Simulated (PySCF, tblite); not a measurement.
# C₆H₅B: diradical character, part 3 of 4

tblite 0.8.0 and PySCF 2.14.0. Atoms count from 0. The steps go on from the part before.

### 13 Diradical character (C₆H₅B (triplet)): CASSCF and SC-NEVPT2/def2-SVP (2,2), geometry of multiplicity 3

What the job is given:

```
{"job": {"kind": "cas", "basis": "def2-SVP", "active": "magnetic"}, "charge": 0, "high_spin_multiplicity": 3}
B      0.532675    -0.052984     0.007292
C      2.043429    -0.203033     0.038962
C      3.257966    -0.324003     0.064098
C     -0.499954    -0.851815    -0.822491
C     -1.804852    -0.338295    -0.506496
C     -1.722556     0.688715     0.423165
C     -0.356611     0.936596     0.796520
H      4.327418    -0.430423     0.086130
H     -0.357620    -1.666819    -1.536582
H     -2.742624    -0.700940    -0.935300
H     -2.587763     1.231143     0.813049
H     -0.087011     1.710485     1.519598
```

Level: CASSCF and SC-NEVPT2/def2-SVP spin states, gas phase.

The log of the run:

```text
start orbitals: natural orbitals of the high-spin HF determinant (converged)
active space: 2 electrons in 2 orbitals, 22 closed; orbitals optimised for multiplicities 3 1
macro   0  E = -254.4867131707  dE =  0.000e+00  |g| = 1.176e-01
macro   1  E = -254.4913639379  dE = -4.651e-03  |g| = 4.551e-02
macro   2  E = -254.4927638305  dE = -1.400e-03  |g| = 2.983e-02
macro   3  E = -254.4929771367  dE = -2.133e-04  |g| = 1.351e-02
macro   4  E = -254.4930592649  dE = -8.213e-05  |g| = 7.591e-03
macro   5  E = -254.4930833010  dE = -2.404e-05  |g| = 5.114e-03
macro   6  E = -254.4930959682  dE = -1.267e-05  |g| = 3.359e-03
macro   7  E = -254.4930983215  dE = -2.353e-06  |g| = 1.837e-03
macro   8  E = -254.4930988250  dE = -5.035e-07  |g| = 6.488e-04
macro   9  E = -254.4930988939  dE = -6.888e-08  |g| = 2.307e-04
CASSCF converged, mean energy = -254.4930988939
2S+1 = 3  root 0  E(CAS) = -254.48886666  E(NEVPT2) = -255.31099330  occupations 1.000 1.000
2S+1 = 1  root 0  E(CAS) = -254.49733113  E(NEVPT2) = -255.33701267  occupations 1.671 0.329
2S+1 = 1  root 1  E(CAS) = -254.36242577  E(NEVPT2) = -255.29281127  occupations 1.001 0.999
2S+1 = 1  root 2  E(CAS) = -254.32679801  E(NEVPT2) = -255.26482731  occupations 1.671 0.329
D(spin-spin) = 0.0927 cm-1, E/D = 0.034
D(spin-orbit) = 0.0000 cm-1, D(total) = 0.0927 cm-1, E/D = 0.034
```

Wall time 12 s (1 thread of Intel Xeon at 2.50GHz, shared host); peak memory 0.6 GiB.

In short:

```
                   quantity           value
                 J (CASSCF)       -929 cm⁻¹
                 J (NEVPT2)      -2855 cm⁻¹
low less high spin (NEVPT2)  -16.3 kcal/mol
         diradical index y0            0.33
               zero-field D      0.093 cm⁻¹
```

### 14 Diradical character (C6H5B (triplet)): CASSCF and SC-NEVPT2/def2-SVP (4,4), geometry of multiplicity 3

Settings changed since step 13:

```diff
@@ -1,2 +1,2 @@
-{"job": {"kind": "cas", "basis": "def2-SVP", "active": "magnetic"}, "charge": 0, "high_spin_multiplicity": 3}
+{"job": {"kind": "cas", "basis": "def2-SVP", "active": "natural", "max": 8}, "charge": 0, "high_spin_multiplicity": 3}
 B      0.532675    -0.052984     0.007292
```

With the program's defaults for keys left out, this is: CASSCF and SC-NEVPT2/def2-SVP spin states, gas phase.

The log of the run:

```text
start orbitals: natural orbitals of the high-spin HF determinant (converged)
active space: 4 electrons in 4 orbitals, 21 closed; orbitals optimised for multiplicities 3 1
macro   0  E = -254.5088429305  dE =  0.000e+00  |g| = 1.246e-01
macro   1  E = -254.5151744977  dE = -6.332e-03  |g| = 4.738e-02
macro   2  E = -254.5165145450  dE = -1.340e-03  |g| = 2.855e-02
macro   3  E = -254.5168220992  dE = -3.076e-04  |g| = 1.476e-02
macro   4  E = -254.5169544694  dE = -1.324e-04  |g| = 9.230e-03
macro   5  E = -254.5169880772  dE = -3.361e-05  |g| = 5.656e-03
macro   6  E = -254.5170060961  dE = -1.802e-05  |g| = 3.043e-03
macro   7  E = -254.5170088824  dE = -2.786e-06  |g| = 1.494e-03
macro   8  E = -254.5170094201  dE = -5.377e-07  |g| = 5.084e-04
macro   9  E = -254.5170094801  dE = -6.005e-08  |g| = 1.773e-04
CASSCF converged, mean energy = -254.5170094801
2S+1 = 3  root 0  E(CAS) = -254.51279602  E(NEVPT2) = -255.31108224  occupations 1.935 1.001 1.000 0.065
2S+1 = 3  root 1  E(CAS) = -254.31659122  E(NEVPT2) = -255.15237425  occupations 1.772 1.033 1.000 0.195
2S+1 = 1  root 0  E(CAS) = -254.52122295  E(NEVPT2) = -255.33664573  occupations 1.933 1.674 0.328 0.065
2S+1 = 1  root 1  E(CAS) = -254.39199754  E(NEVPT2) = -255.28769114  occupations 1.925 1.002 0.999 0.074
2S+1 = 1  root 2  E(CAS) = -254.35225728  E(NEVPT2) = -255.26264810  occupations 1.941 1.673 0.323 0.063
D(spin-spin) = 0.0916 cm-1, E/D = 0.028
D(spin-orbit) = 0.0000 cm-1, D(total) = 0.0916 cm-1, E/D = 0.028
```

It took 6.8 s on 1 thread of Intel Xeon at 2.50GHz, shared host; peak memory 0.6 GiB.

From this job:

```
                   quantity           value
                 J (CASSCF)       -925 cm⁻¹
                 J (NEVPT2)      -2805 cm⁻¹
low less high spin (NEVPT2)  -16.0 kcal/mol
         diradical index y0            0.33
               zero-field D      0.092 cm⁻¹
```

### 15 Diradical character (C6H5B (triplet)): CASSCF and SC-NEVPT2/def2-SVP (6,6), geometry of multiplicity 3

Settings changed since step 14:

```diff
@@ -1,2 +1,2 @@
-{"job": {"kind": "cas", "basis": "def2-SVP", "active": "natural", "max": 8}, "charge": 0, "high_spin_multiplicity": 3}
+{"job": {"kind": "cas", "basis": "def2-SVP", "active": "natural", "max": 8, "thr": 0.006, "orbitals": "low"}, "charge": 0, "high_spin_multiplicity": 3}
 B      0.532675    -0.052984     0.007292
```

Level: CASSCF and SC-NEVPT2/def2-SVP spin states, gas phase.

The log of the run:

```text
start orbitals: natural orbitals of the high-spin HF determinant (converged)
active space: 6 electrons in 6 orbitals, 20 closed; orbitals optimised for multiplicities 1
macro   0  E = -254.5450740507  dE =  0.000e+00  |g| = 2.410e-01
macro   1  E = -254.5652730989  dE = -2.020e-02  |g| = 9.031e-02
macro   2  E = -254.5702243284  dE = -4.951e-03  |g| = 6.460e-02
macro   3  E = -254.5717141411  dE = -1.490e-03  |g| = 3.997e-02
macro   4  E = -254.5720813618  dE = -3.672e-04  |g| = 2.108e-02
macro   5  E = -254.5721542144  dE = -7.285e-05  |g| = 7.294e-03
macro   6  E = -254.5721657505  dE = -1.154e-05  |g| = 2.810e-03
macro   7  E = -254.5721681988  dE = -2.448e-06  |g| = 1.219e-03
macro   8  E = -254.5721692437  dE = -1.045e-06  |g| = 9.095e-04
macro   9  E = -254.5721695795  dE = -3.358e-07  |g| = 6.075e-04
macro  10  E = -254.5721697242  dE = -1.448e-07  |g| = 2.846e-04
macro  11  E = -254.5721697872  dE = -6.294e-08  |g| = 2.591e-04
CASSCF converged, mean energy = -254.5721697872
2S+1 = 3  root 0  E(CAS) = -254.53037546  E(NEVPT2) = -255.29536330  occupations 1.936 1.935 1.000 1.000 0.065 0.064
2S+1 = 3  root 1  E(CAS) = -254.33593497  E(NEVPT2) = -255.14615462  occupations 1.816 1.730 1.204 0.810 0.270 0.171
2S+1 = 1  root 0  E(CAS) = -254.57216979  E(NEVPT2) = -255.33503491  occupations 1.936 1.934 1.797 0.204 0.065 0.064
2S+1 = 1  root 1  E(CAS) = -254.38374497  E(NEVPT2) = -255.27321482  occupations 1.936 1.931 1.002 0.998 0.068 0.064
2S+1 = 1  root 2  E(CAS) = -254.32626177  E(NEVPT2) = -255.26392739  occupations 1.940 1.936 1.793 0.202 0.065 0.064
D(spin-spin) = 0.0958 cm-1, E/D = 0.108
D(spin-orbit) = 0.0000 cm-1, D(total) = 0.0958 cm-1, E/D = 0.108
```

Run time: 10 s. Hardware: 1 thread of Intel Xeon at 2.50GHz, shared host; peak memory 0.6 GiB.

J and the spin gap of this run are not to be taken as properties: the orbitals were optimised for multiplicity 1 alone, so the other state lies too high.

### 16 Diradical character (C6H5B (triplet)): HF/def2-SVP, geometry of multiplicity 3

Settings changed since step 15:

```diff
@@ -1,2 +1,2 @@
-{"job": {"kind": "cas", "basis": "def2-SVP", "active": "natural", "max": 8, "thr": 0.006, "orbitals": "low"}, "charge": 0, "high_spin_multiplicity": 3}
+{"job": {"kind": "bs", "xc": "HF", "basis": "def2-SVP", "rks": true, "grid": 1}, "charge": 0, "high_spin_multiplicity": 3}
 B      0.532675    -0.052984     0.007292
```

With the program's defaults for keys left out, this is: HF/def2-SVP high-spin, broken-symmetry and restricted single points, gas phase.

The log of the run:

```text
high-spin state, multiplicity 3
final grid: 105320 points
cycle   1  E = -254.3900431909  dE =  1.566e+00  |g| = 3.437e-01  |ddm| = 2.673e+00
cycle   2  E = -254.4831808535  dE = -9.314e-02  |g| = 1.358e-01  |ddm| = 6.334e-01
cycle   3  E = -254.4947391134  dE = -1.156e-02  |g| = 7.000e-02  |ddm| = 2.515e-01
cycle   4  E = -254.4988866540  dE = -4.148e-03  |g| = 2.370e-02  |ddm| = 1.053e-01
cycle   5  E = -254.4997610413  dE = -8.744e-04  |g| = 1.507e-02  |ddm| = 3.801e-02
cycle   6  E = -254.5005900476  dE = -8.290e-04  |g| = 9.110e-03  |ddm| = 4.942e-02
cycle   7  E = -254.5010352612  dE = -4.452e-04  |g| = 4.294e-03  |ddm| = 5.176e-02
cycle   8  E = -254.5011025646  dE = -6.730e-05  |g| = 3.434e-03  |ddm| = 1.348e-02
cycle   9  E = -254.5011485080  dE = -4.594e-05  |g| = 3.141e-03  |ddm| = 8.751e-03
cycle  10  E = -254.5012178373  dE = -6.933e-05  |g| = 2.869e-03  |ddm| = 1.433e-02
cycle  11  E = -254.5013271122  dE = -1.093e-04  |g| = 2.348e-03  |ddm| = 2.658e-02
cycle  12  E = -254.5014534139  dE = -1.263e-04  |g| = 1.352e-03  |ddm| = 4.804e-02
cycle  13  E = -254.5014769068  dE = -2.349e-05  |g| = 8.791e-04  |ddm| = 1.784e-02
cycle  14  E = -254.5014846351  dE = -7.728e-06  |g| = 6.153e-04  |ddm| = 9.510e-03
cycle  15  E = -254.5014876677  dE = -3.033e-06  |g| = 3.965e-04  |ddm| = 5.792e-03
cycle  16  E = -254.5014888877  dE = -1.220e-06  |g| = 2.072e-04  |ddm| = 3.346e-03
cycle  17  E = -254.5014891980  dE = -3.103e-07  |g| = 8.521e-05  |ddm| = 2.016e-03
cycle  18  E = -254.5014892302  dE = -3.224e-08  |g| = 4.739e-05  |ddm| = 4.502e-04
cycle  19  E = -254.5014892382  dE = -7.999e-09  |g| = 2.091e-05  |ddm| = 2.041e-04
converged SCF energy = -254.5014892382

broken-symmetry state, M_S = 0, start: spins of the second site flipped
final grid: 48624 points
cycle   1  E = -254.5047947678  dE = -2.274e-02  |g| = 6.912e-02  |ddm| = 2.252e-01
cycle   2  E = -254.5156561720  dE = -1.086e-02  |g| = 5.020e-02  |ddm| = 1.303e-01
cycle   3  E = -254.5256850776  dE = -1.003e-02  |g| = 2.115e-02  |ddm| = 2.005e-01
cycle   4  E = -254.5268529395  dE = -1.168e-03  |g| = 1.181e-02  |ddm| = 7.497e-02
cycle   5  E = -254.5270018178  dE = -1.489e-04  |g| = 3.895e-03  |ddm| = 2.274e-02
cycle   6  E = -254.5270289769  dE = -2.716e-05  |g| = 1.686e-03  |ddm| = 9.907e-03
cycle   7  E = -254.5270345131  dE = -5.536e-06  |g| = 6.053e-04  |ddm| = 6.092e-03
cycle   8  E = -254.5270352198  dE = -7.067e-07  |g| = 1.899e-04  |ddm| = 1.821e-03
cycle   9  E = -254.5270352887  dE = -6.895e-08  |g| = 8.115e-05  |ddm| = 6.251e-04
cycle  10  E = -254.5270353034  dE = -1.467e-08  |g| = 3.014e-05  |ddm| = 2.943e-04
cycle  11  E = -254.5270353058  dE = -2.367e-09  |g| = 1.009e-05  |ddm| = 9.839e-05
converged SCF energy = -254.5270353058

<S^2> high spin = 2.0968, broken symmetry = 1.1065
E(HS) - E(BS) = 5606.71 cm-1
J_noodleman = -5606.71 cm-1
J_unprojected = -2803.36 cm-1
J_yamaguchi = -5661.18 cm-1

restricted closed-shell singlet
final grid: 48624 points
cycle   1  E = -254.4728711447  dE = -3.065e-02  |g| = 9.141e-02  |ddm| = 3.786e-01
cycle   2  E = -254.4797494799  dE = -6.878e-03  |g| = 4.575e-02  |ddm| = 1.719e-01
cycle   3  E = -254.4814207567  dE = -1.671e-03  |g| = 2.293e-02  |ddm| = 8.137e-02
cycle   4  E = -254.4822115506  dE = -7.908e-04  |g| = 7.978e-03  |ddm| = 8.256e-02
cycle   5  E = -254.4822456888  dE = -3.414e-05  |g| = 1.652e-03  |ddm| = 1.771e-02
cycle   6  E = -254.4822480903  dE = -2.402e-06  |g| = 8.329e-04  |ddm| = 4.268e-03
cycle   7  E = -254.4822484919  dE = -4.016e-07  |g| = 2.425e-04  |ddm| = 1.921e-03
cycle   8  E = -254.4822485389  dE = -4.697e-08  |g| = 1.417e-04  |ddm| = 6.185e-04
cycle   9  E = -254.4822485491  dE = -1.018e-08  |g| = 3.841e-05  |ddm| = 3.147e-04
cycle  10  E = -254.4822485510  dE = -1.911e-09  |g| = 1.826e-05  |ddm| = 1.074e-04
converged SCF energy = -254.4822485510
```

It took 6.1 s on 1 thread of Intel Xeon at 2.50GHz, shared host; peak memory 0.6 GiB.

From this job:

```
                                                                           quantity           value
                                                                      J (Yamaguchi)      -5661 cm⁻¹
                                                      low less high spin, projected  -33.9 kcal/mol
closed shell less high spin (no spin gap: the broken-symmetry state lies far lower)   12.1 kcal/mol
```

### 17 Diradical character (C6H5B (triplet)): LC-wPBE/def2-SVP, geometry of multiplicity 3

Settings changed since step 16:

```diff
@@ -1,2 +1,2 @@
-{"job": {"kind": "bs", "xc": "HF", "basis": "def2-SVP", "rks": true, "grid": 1}, "charge": 0, "high_spin_multiplicity": 3}
+{"job": {"kind": "bs", "xc": "LC-wPBE", "basis": "def2-SVP", "rks": true, "grid": 1}, "charge": 0, "high_spin_multiplicity": 3}
 B      0.532675    -0.052984     0.007292
```

With the program's defaults for keys left out, this is: LC-wPBE/def2-SVP high-spin, broken-symmetry and restricted single points, gas phase.

The log of the run:

```text
high-spin state, multiplicity 3
final grid: 48624 points
cycle   1  E = -255.9590662331  dE = -2.670e-02  |g| = 4.778e-02  |ddm| = 5.125e-01
cycle   2  E = -255.9610276305  dE = -1.961e-03  |g| = 2.376e-02  |ddm| = 1.065e-01
cycle   3  E = -255.9615925321  dE = -5.649e-04  |g| = 1.160e-02  |ddm| = 3.333e-02
cycle   4  E = -255.9619836151  dE = -3.911e-04  |g| = 7.872e-03  |ddm| = 3.024e-02
cycle   5  E = -255.9622081624  dE = -2.245e-04  |g| = 5.697e-03  |ddm| = 2.305e-02
cycle   6  E = -255.9623863934  dE = -1.782e-04  |g| = 3.470e-03  |ddm| = 2.933e-02
cycle   7  E = -255.9624303399  dE = -4.395e-05  |g| = 1.744e-03  |ddm| = 1.353e-02
cycle   8  E = -255.9624474774  dE = -1.714e-05  |g| = 9.966e-04  |ddm| = 9.401e-03
cycle   9  E = -255.9624527890  dE = -5.312e-06  |g| = 5.041e-04  |ddm| = 5.624e-03
cycle  10  E = -255.9624539480  dE = -1.159e-06  |g| = 1.693e-04  |ddm| = 2.783e-03
cycle  11  E = -255.9624540610  dE = -1.130e-07  |g| = 6.744e-05  |ddm| = 8.320e-04
cycle  12  E = -255.9624540745  dE = -1.345e-08  |g| = 2.786e-05  |ddm| = 2.110e-04
cycle  13  E = -255.9624540768  dE = -2.307e-09  |g| = 1.118e-05  |ddm| = 1.015e-04
converged SCF energy = -255.9624540768

broken-symmetry state, M_S = 0, start: spins of the second site flipped
final grid: 48624 points
cycle   1  E = -255.9668656327  dE = -1.457e-02  |g| = 4.769e-02  |ddm| = 1.766e-01
cycle   2  E = -255.9729282388  dE = -6.063e-03  |g| = 2.889e-02  |ddm| = 1.047e-01
cycle   3  E = -255.9766166053  dE = -3.688e-03  |g| = 1.930e-02  |ddm| = 1.013e-01
cycle   4  E = -255.9778180253  dE = -1.201e-03  |g| = 8.740e-03  |ddm| = 6.818e-02
cycle   5  E = -255.9780310369  dE = -2.130e-04  |g| = 6.215e-03  |ddm| = 2.326e-02
cycle   6  E = -255.9781620945  dE = -1.311e-04  |g| = 3.193e-03  |ddm| = 2.064e-02
cycle   7  E = -255.9782142867  dE = -5.219e-05  |g| = 1.680e-03  |ddm| = 1.407e-02
cycle   8  E = -255.9782363060  dE = -2.202e-05  |g| = 7.841e-04  |ddm| = 1.307e-02
cycle   9  E = -255.9782387781  dE = -2.472e-06  |g| = 3.443e-04  |ddm| = 3.399e-03
cycle  10  E = -255.9782391977  dE = -4.196e-07  |g| = 1.543e-04  |ddm| = 1.291e-03
cycle  11  E = -255.9782392860  dE = -8.830e-08  |g| = 5.121e-05  |ddm| = 8.557e-04
cycle  12  E = -255.9782392925  dE = -6.527e-09  |g| = 1.527e-05  |ddm| = 1.792e-04
converged SCF energy = -255.9782392925

<S^2> high spin = 2.0137, broken symmetry = 0.8536
E(HS) - E(BS) = 3464.45 cm-1
J_noodleman = -3464.45 cm-1
J_unprojected = -1732.23 cm-1
J_yamaguchi = -2986.49 cm-1

restricted closed-shell singlet
final grid: 48624 points
cycle   1  E = -255.9588473484  dE = -1.471e-02  |g| = 1.052e-01  |ddm| = 3.556e-01
cycle   2  E = -255.9622078618  dE = -3.361e-03  |g| = 7.769e-02  |ddm| = 1.743e-01
cycle   3  E = -255.9639225739  dE = -1.715e-03  |g| = 2.078e-02  |ddm| = 7.787e-02
cycle   4  E = -255.9642779077  dE = -3.553e-04  |g| = 1.185e-02  |ddm| = 3.433e-02
cycle   5  E = -255.9644415072  dE = -1.636e-04  |g| = 2.167e-03  |ddm| = 4.198e-02
cycle   6  E = -255.9644440740  dE = -2.567e-06  |g| = 5.418e-04  |ddm| = 4.181e-03
cycle   7  E = -255.9644443162  dE = -2.422e-07  |g| = 3.080e-04  |ddm| = 1.873e-03
cycle   8  E = -255.9644443456  dE = -2.942e-08  |g| = 1.065e-04  |ddm| = 3.500e-04
cycle   9  E = -255.9644443506  dE = -4.989e-09  |g| = 3.361e-05  |ddm| = 1.525e-04
converged SCF energy = -255.9644443506
```

Wall time 63 s (1 thread of Intel Xeon at 2.50GHz, shared host); peak memory 0.6 GiB.

In short:

```
                                                                           quantity           value
                                                                      J (Yamaguchi)      -2986 cm⁻¹
                                                      low less high spin, projected  -17.2 kcal/mol
closed shell less high spin (no spin gap: the broken-symmetry state lies far lower)   -1.2 kcal/mol
```

### 18 Diradical character (C₆H₅B (triplet)): M06/def2-SVP, geometry of multiplicity 3

Settings changed since step 17:

```diff
@@ -1,2 +1,2 @@
-{"job": {"kind": "bs", "xc": "LC-wPBE", "basis": "def2-SVP", "rks": true, "grid": 1}, "charge": 0, "high_spin_multiplicity": 3}
+{"job": {"kind": "bs", "xc": "M06", "basis": "def2-SVP", "rks": true, "grid": 2}, "charge": 0, "high_spin_multiplicity": 3}
 B      0.532675    -0.052984     0.007292
```

Method: M06/def2-SVP high-spin, broken-symmetry and restricted single points, gas phase.

The log of the run:

```text
high-spin state, multiplicity 3
final grid: 105320 points
cycle   1  E = -255.9550597474  dE = -3.517e-02  |g| = 5.982e-02  |ddm| = 8.770e-01
cycle   2  E = -255.9569900628  dE = -1.930e-03  |g| = 4.827e-02  |ddm| = 1.439e-01
cycle   3  E = -255.9585106770  dE = -1.521e-03  |g| = 1.261e-02  |ddm| = 6.309e-02
cycle   4  E = -255.9587954813  dE = -2.848e-04  |g| = 1.183e-02  |ddm| = 2.927e-02
cycle   5  E = -255.9589492838  dE = -1.538e-04  |g| = 6.729e-03  |ddm| = 2.021e-02
cycle   6  E = -255.9590310541  dE = -8.177e-05  |g| = 3.547e-03  |ddm| = 1.654e-02
cycle   7  E = -255.9590581265  dE = -2.707e-05  |g| = 1.461e-03  |ddm| = 9.943e-03
cycle   8  E = -255.9590646481  dE = -6.522e-06  |g| = 7.793e-04  |ddm| = 6.185e-03
cycle   9  E = -255.9590654578  dE = -8.097e-07  |g| = 3.492e-04  |ddm| = 1.669e-03
cycle  10  E = -255.9590657337  dE = -2.759e-07  |g| = 1.351e-04  |ddm| = 1.092e-03
cycle  11  E = -255.9590657676  dE = -3.396e-08  |g| = 7.156e-05  |ddm| = 4.657e-04
cycle  12  E = -255.9590657718  dE = -4.148e-09  |g| = 2.408e-05  |ddm| = 1.336e-04
converged SCF energy = -255.9590657718

broken-symmetry state, M_S = 0, start: spins of the second site flipped
final grid: 105320 points
cycle   1  E = -255.9667440747  dE = -1.679e-02  |g| = 5.123e-02  |ddm| = 2.692e-01
cycle   2  E = -255.9695197395  dE = -2.776e-03  |g| = 3.986e-02  |ddm| = 1.472e-01
cycle   3  E = -255.9709031367  dE = -1.383e-03  |g| = 1.692e-02  |ddm| = 6.942e-02
cycle   4  E = -255.9712993701  dE = -3.962e-04  |g| = 1.176e-02  |ddm| = 4.294e-02
cycle   5  E = -255.9714587367  dE = -1.594e-04  |g| = 5.311e-03  |ddm| = 2.296e-02
cycle   6  E = -255.9715090362  dE = -5.030e-05  |g| = 2.865e-03  |ddm| = 1.196e-02
cycle   7  E = -255.9715524822  dE = -4.345e-05  |g| = 1.808e-03  |ddm| = 1.729e-02
cycle   8  E = -255.9715622316  dE = -9.749e-06  |g| = 1.273e-03  |ddm| = 7.024e-03
cycle   9  E = -255.9715676877  dE = -5.456e-06  |g| = 3.166e-04  |ddm| = 7.676e-03
cycle  10  E = -255.9715681321  dE = -4.444e-07  |g| = 1.474e-04  |ddm| = 2.074e-03
cycle  11  E = -255.9715682045  dE = -7.243e-08  |g| = 3.508e-05  |ddm| = 1.058e-03
cycle  12  E = -255.9715682061  dE = -1.645e-09  |g| = 8.313e-06  |ddm| = 1.236e-04
converged SCF energy = -255.9715682061

<S^2> high spin = 2.0105, broken symmetry = 0.6262
E(HS) - E(BS) = 2743.97 cm-1
J_noodleman = -2743.97 cm-1
J_unprojected = -1371.98 cm-1
J_yamaguchi = -1982.20 cm-1

restricted closed-shell singlet
final grid: 105320 points
cycle   1  E = -255.9578847393  dE = -3.378e-03  |g| = 1.809e-01  |ddm| = 4.516e-01
cycle   2  E = -255.9501555451  dE =  7.729e-03  |g| = 2.525e-01  |ddm| = 3.936e-01
cycle   3  E = -255.9653621964  dE = -1.521e-02  |g| = 6.908e-02  |ddm| = 2.610e-01
cycle   4  E = -255.9667376411  dE = -1.375e-03  |g| = 1.085e-02  |ddm| = 7.699e-02
cycle   5  E = -255.9667654287  dE = -2.779e-05  |g| = 3.713e-03  |ddm| = 1.115e-02
cycle   6  E = -255.9667687076  dE = -3.279e-06  |g| = 1.986e-03  |ddm| = 4.854e-03
cycle   7  E = -255.9667700853  dE = -1.378e-06  |g| = 2.657e-04  |ddm| = 2.822e-03
cycle   8  E = -255.9667701127  dE = -2.736e-08  |g| = 9.795e-05  |ddm| = 4.803e-04
cycle   9  E = -255.9667701159  dE = -3.182e-09  |g| = 1.696e-05  |ddm| = 1.333e-04
converged SCF energy = -255.9667701159
```

It took 88 s on 1 thread of Intel Xeon at 2.50GHz, shared host; peak memory 0.6 GiB.

From this job:

```
                                                                           quantity           value
                                                                      J (Yamaguchi)      -1982 cm⁻¹
                                                      low less high spin, projected  -11.4 kcal/mol
closed shell less high spin (no spin gap: the broken-symmetry state lies far lower)   -4.8 kcal/mol
```

### 19 Diradical character (C₆H₅B (triplet)): CASSCF and SC-NEVPT2/def2-SVP (2,2), geometry of multiplicity 3

Settings changed since step 18:

```diff
@@ -1,2 +1,2 @@
-{"job": {"kind": "bs", "xc": "M06", "basis": "def2-SVP", "rks": true, "grid": 2}, "charge": 0, "high_spin_multiplicity": 3}
+{"job": {"kind": "cas", "basis": "def2-SVP", "active": "magnetic", "max": 6, "thr": 0.005, "orbitals": "low", "conv": 0.003, "xc": "BHandHLYP"}, "charge": 0, "high_spin_multiplicity": 3}
 B      0.532675    -0.052984     0.007292
```

Level: CASSCF and SC-NEVPT2/def2-SVP spin states, gas phase.

The log of the run:

```text
start orbitals: natural orbitals of the high-spin BHandHLYP determinant (converged)
active space: 2 electrons in 2 orbitals, 22 closed; orbitals optimised for multiplicities 1
macro   0  E = -254.4712355551  dE =  0.000e+00  |g| = 5.627e-01
macro   1  E = -254.4990394321  dE = -2.780e-02  |g| = 1.363e-01
macro   2  E = -254.5023940490  dE = -3.355e-03  |g| = 7.454e-02
macro   3  E = -254.5030501064  dE = -6.561e-04  |g| = 3.823e-02
macro   4  E = -254.5032607083  dE = -2.106e-04  |g| = 1.759e-02
macro   5  E = -254.5033068295  dE = -4.612e-05  |g| = 8.310e-03
macro   6  E = -254.5033149526  dE = -8.123e-06  |g| = 3.634e-03
macro   7  E = -254.5033161500  dE = -1.197e-06  |g| = 1.421e-03
CASSCF converged, mean energy = -254.5033161500
2S+1 = 3  root 0  E(CAS) = -254.46013180  E(NEVPT2) = -255.30114913  occupations 1.000 1.000
2S+1 = 1  root 0  E(CAS) = -254.50331615  E(NEVPT2) = -255.34049286  occupations 1.799 0.201
2S+1 = 1  root 1  E(CAS) = -254.30898576  E(NEVPT2) = -255.28430206  occupations 1.001 0.999
2S+1 = 1  root 2  E(CAS) = -254.25181679  E(NEVPT2) = -255.27674968  occupations 1.799 0.201
D(spin-spin) = 0.0964 cm-1, E/D = 0.110
D(spin-orbit) = 0.0000 cm-1, D(total) = 0.0964 cm-1, E/D = 0.110
```

Wall time 28 s (1 thread of Intel Xeon at 2.50GHz, shared host); peak memory 0.6 GiB.

J and the spin gap of this run are not to be taken as properties: the orbitals were optimised for multiplicity 1 alone, so the other state lies too high.

(Part 3 of 4 ends here.)
